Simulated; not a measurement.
# CH6BFSi2: geometry optimisation, by script

What geometry does CH6BFSi2 take? Aim: a geometry optimisation, for CH6BFSi2, run from a script.

Program: an electronic-structure code, driven from Python. Level of theory: B3LYP+D3(BJ)/def2-SVP. These are calculated values, not measurements.

## (1) The system

Bond lengths: C1–Si2 1.869 Å, Si2–F3 1.655 Å, Si2–B4 1.985 Å, Si2–Si5 2.067 Å, B4–Si5 1.998 Å, C1–H6 1.044 Å, C1–H7 1.098 Å, C1–H8 1.145 Å, B4–H9 1.252 Å, Si5–H10 1.477 Å, Si5–H11 1.445 Å. Angles (14 of 21 angles, heavy atoms first): C1–Si2–F3 117.0°, C1–Si2–B4 118.5°, C1–Si2–Si5 118.9°, F3–Si2–B4 112.4°, F3–Si2–Si5 117.9°, B4–Si2–Si5 59.0°, Si2–B4–Si5 62.5°, Si2–Si5–B4 58.4°, Si2–C1–H6 111.3°, Si2–C1–H7 108.3°, Si2–C1–H8 105.0°, Si2–B4–H9 146.6°, Si5–B4–H9 150.5°, Si2–Si5–H10 116.3°.

No structure file is read: the coordinates are typed or built in the script.

## (2) The script

run_opt.py

```python
# -*- coding: utf-8 -*-
import itertools

import dft as az
from ase import Atoms
from ase.data import atomic_numbers, covalent_radii
import numpy as np

atoms = Atoms(['C', 'Si', 'F', 'B', 'Si', 'H', 'H', 'H', 'H', 'H', 'H'], positions=[
    (-0.5252, -1.7356, 0.1565),
    (0.4953, -0.2003, 0.4656),
    (1.7404, -0.3308, 1.5485),
    (-0.437, 1.5472, 0.5942),
    (0.6632, 1.2073, -1.0385),
    (0.0457, -2.4868, -0.2894),
    (-0.9946, -2.0329, 1.1032),
    (-1.3428, -1.4056, -0.5737),
    (-1.2497, 2.254, 1.2335),
    (1.8383, 2.0995, -0.9731),
    (-0.1682, 1.0271, -2.2062),
])
ch6bfsi2 = az.Crystal.molecule_from_ase(atoms)

model = (
    ch6bfsi2.calculation()
    .basis(gaussian='def2-SVP')
    .functional('B3LYP', dispersion='d3bj')
    .scf(lower_state_search='light')
)
symbols = [site.symbol for site in ch6bfsi2.cartesian_sites]
start = np.array([site.position_ang for site in ch6bfsi2.cartesian_sites], dtype=float)
def progress(event):
    if event['event'] == 'relax_step':
        row = event['data']
        print(f'step {row["step"]:3d}  E = {row["lagrangian_ev"]:.6f} eV  largest force component {row["allowed_force_max_ev_ang"]:.4f} eV/A')


summary = model.relax(force_tolerance=0.02).session().plan().execute(on_event=progress).report
end = np.array(summary['positions_ang'])

print(f'E = {summary["free_energy_ev"]:.6f} eV = {summary["free_energy_ev"] / 27.211386246:.7f} Ha')
print('converged:', summary['converged'], ' doubts:', summary['published_state_doubts'] or 'none')

radius = [covalent_radii[atomic_numbers[s]] for s in symbols]
span = lambda where, i, j: np.linalg.norm(where[i] - where[j])
bonded = [(i, j) for i, j in itertools.combinations(range(len(symbols)), 2) if min(span(start, i, j), span(end, i, j)) < 1.2 * (radius[i] + radius[j])]
print('pair        before    after (A)')
for i, j in bonded:
    print(f'{symbols[i]}{i}-{symbols[j]}{j}'.ljust(10), f'{span(start, i, j):8.4f} {span(end, i, j):8.4f}')
```

## (3) The input behind the calls

The engine receives this input:

```yaml
crystal:
  periodic: [false, false, false]
  atoms:
    - { symbol: C, position_ang: [-0.5252, -1.7356, 0.1565] }
    - { symbol: Si, position_ang: [0.4953, -0.2003, 0.4656] }
    - { symbol: F, position_ang: [1.7404, -0.3308, 1.5485] }
    - { symbol: B, position_ang: [-0.437, 1.5472, 0.5942] }
    - { symbol: Si, position_ang: [0.6632, 1.2073, -1.0385] }
    - { symbol: H, position_ang: [0.0457, -2.4868, -0.2894] }
    - { symbol: H, position_ang: [-0.9946, -2.0329, 1.1032] }
    - { symbol: H, position_ang: [-1.3428, -1.4056, -0.5737] }
    - { symbol: H, position_ang: [-1.2497, 2.254, 1.2335] }
    - { symbol: H, position_ang: [1.8383, 2.0995, -0.9731] }
    - { symbol: H, position_ang: [-0.1682, 1.0271, -2.2062] }
basis:
  gaussian:
    orbitals: def2-SVP
hamiltonian:
  xc: b3lyp
  dispersion: d3bj
scf:
  lower_state_search: light
relax:
  f_tol: 0.02
```

## (4) Launch

On the command line:

```console
$ python run_opt.py
```

Log:

```text
step   1  E = -20274.614907 eV  largest force component 3.4042 eV/A
step   2  E = -20275.342470 eV  largest force component 0.6985 eV/A
step   3  E = -20275.422099 eV  largest force component 0.7491 eV/A
step   4  E = -20275.476315 eV  largest force component 0.6733 eV/A
step   5  E = -20275.560555 eV  largest force component 0.6405 eV/A
step   6  E = -20275.678416 eV  largest force component 0.7925 eV/A
step   7  E = -20275.852941 eV  largest force component 0.9231 eV/A
step   8  E = -20276.006234 eV  largest force component 0.6632 eV/A
step   9  E = -20276.080568 eV  largest force component 2.2267 eV/A
step  10  E = -20276.177950 eV  largest force component 1.0871 eV/A
step  11  E = -20276.258631 eV  largest force component 0.3131 eV/A
step  12  E = -20276.293963 eV  largest force component 0.2291 eV/A
step  13  E = -20276.311552 eV  largest force component 0.4798 eV/A
step  14  E = -20276.329815 eV  largest force component 0.4638 eV/A
step  15  E = -20276.353348 eV  largest force component 0.0960 eV/A
step  16  E = -20276.349032 eV  largest force component 0.3436 eV/A
step  17  E = -20276.358407 eV  largest force component 0.0467 eV/A
step  18  E = -20276.360245 eV  largest force component 0.1169 eV/A
step  19  E = -20276.361304 eV  largest force component 0.0860 eV/A
step  20  E = -20276.361833 eV  largest force component 0.0864 eV/A
step  21  E = -20276.362371 eV  largest force component 0.0505 eV/A
step  22  E = -20276.362599 eV  largest force component 0.0040 eV/A
E = -20276.362863 eV = -745.1425914 Ha
converged: True  doubts: none
pair        before    after (A)
C0-Si1       1.8693   1.8659
C0-H5        1.0436   1.1028
C0-H6        1.0977   1.1026
C0-H7        1.1448   1.0990
Si1-F2       1.6553   1.6297
Si1-B3       1.9848   1.8714
Si1-Si4      2.0668   3.0546
B3-Si4       1.9979   1.8661
B3-H8        1.2525   1.2005
Si4-H9       1.4769   1.4919
Si4-H10      1.4447   1.4921
```

Run time: 2.4 min. Hardware: 1 thread of Arm Neoverse V1, shared host; peak memory 0.31 GiB.

## (5) Size and end state of the run

From the engine's report, whether the script printed it or not:

```
             item         value
SCF cycles in all           170
         orbitals           108
total energy (eV)  -20276.36286
```

## (6) How the relaxation went

Step by step:

```csv
step,energy from step 1 (eV),largest force component (eV/Å)
1,0.0000,3.4042
2,-0.7276,0.6985
3,-0.8072,0.7491
4,-0.8614,0.6733
5,-0.9456,0.6405
6,-1.0635,0.7925
7,-1.2380,0.9231
8,-1.3913,0.6632
9,-1.4657,2.2267
10,-1.5630,1.0871
11,-1.6437,0.3131
12,-1.6791,0.2291
13,-1.6966,0.4798
14,-1.7149,0.4638
15,-1.7384,0.0960
16,-1.7341,0.3436
17,-1.7435,0.0467
18,-1.7453,0.1169
19,-1.7464,0.0860
20,-1.7469,0.0864
21,-1.7475,0.0505
22,-1.7477,0.0040
```

Step 1 is the start. Step 16 was tried and not accepted.

Before: Bond lengths: C1–Si2 1.869 Å, Si2–F3 1.655 Å, Si2–B4 1.985 Å, Si2–Si5 2.067 Å, B4–Si5 1.998 Å, C1–H6 1.044 Å, C1–H7 1.098 Å, C1–H8 1.145 Å, B4–H9 1.252 Å, Si5–H10 1.477 Å, Si5–H11 1.445 Å. Angles (14 of 21 angles, heavy atoms first): C1–Si2–F3 117.0°, C1–Si2–B4 118.5°, C1–Si2–Si5 118.9°, F3–Si2–B4 112.4°, F3–Si2–Si5 117.9°, B4–Si2–Si5 59.0°, Si2–B4–Si5 62.5°, Si2–Si5–B4 58.4°, Si2–C1–H6 111.3°, Si2–C1–H7 108.3°, Si2–C1–H8 105.0°, Si2–B4–H9 146.6°, Si5–B4–H9 150.5°, Si2–Si5–H10 116.3°.

After: Bond lengths: C1–Si2 1.866 Å, Si2–F3 1.630 Å, Si2–B4 1.871 Å, B4–Si5 1.866 Å, C1–H6 1.103 Å, C1–H7 1.103 Å, C1–H8 1.099 Å, B4–H9 1.201 Å, Si5–H10 1.492 Å, Si5–H11 1.492 Å. Angles (14 of 15 angles, heavy atoms first): C1–Si2–F3 105.0°, C1–Si2–B4 131.5°, F3–Si2–B4 123.6°, Si2–B4–Si5 109.6°, Si2–C1–H6 109.9°, Si2–C1–H7 110.0°, Si2–C1–H8 111.7°, Si2–B4–H9 124.7°, Si5–B4–H9 125.6°, B4–Si5–H10 127.4°, B4–Si5–H11 123.9°, H6–C1–H7 107.2°, H6–C1–H8 109.0°, H7–C1–H8 109.0°.

## (7) What came out

```
                    quantity           value
                total energy  -20276.3629 eV
               dipole moment          2.69 D
     moves of the relaxation              20
               energy gained        1.748 eV
last largest force component     0.0040 eV/Å
```

In words: The relaxation took 20 moves; the largest shift is 2.008 Å, of atom 10 (H). So large a move can change the bonding: the results belong to the relaxed structure. The end point is the stationary point reached from this start; no frequency run checks that it is a minimum, and the basis set is modest. b3lyp holds the VWN-RPA fit, as in Gaussian; the form of ORCA and Turbomole is b3lyp5. The bonding changed during the relaxation, so the end is another isomer than the start names.
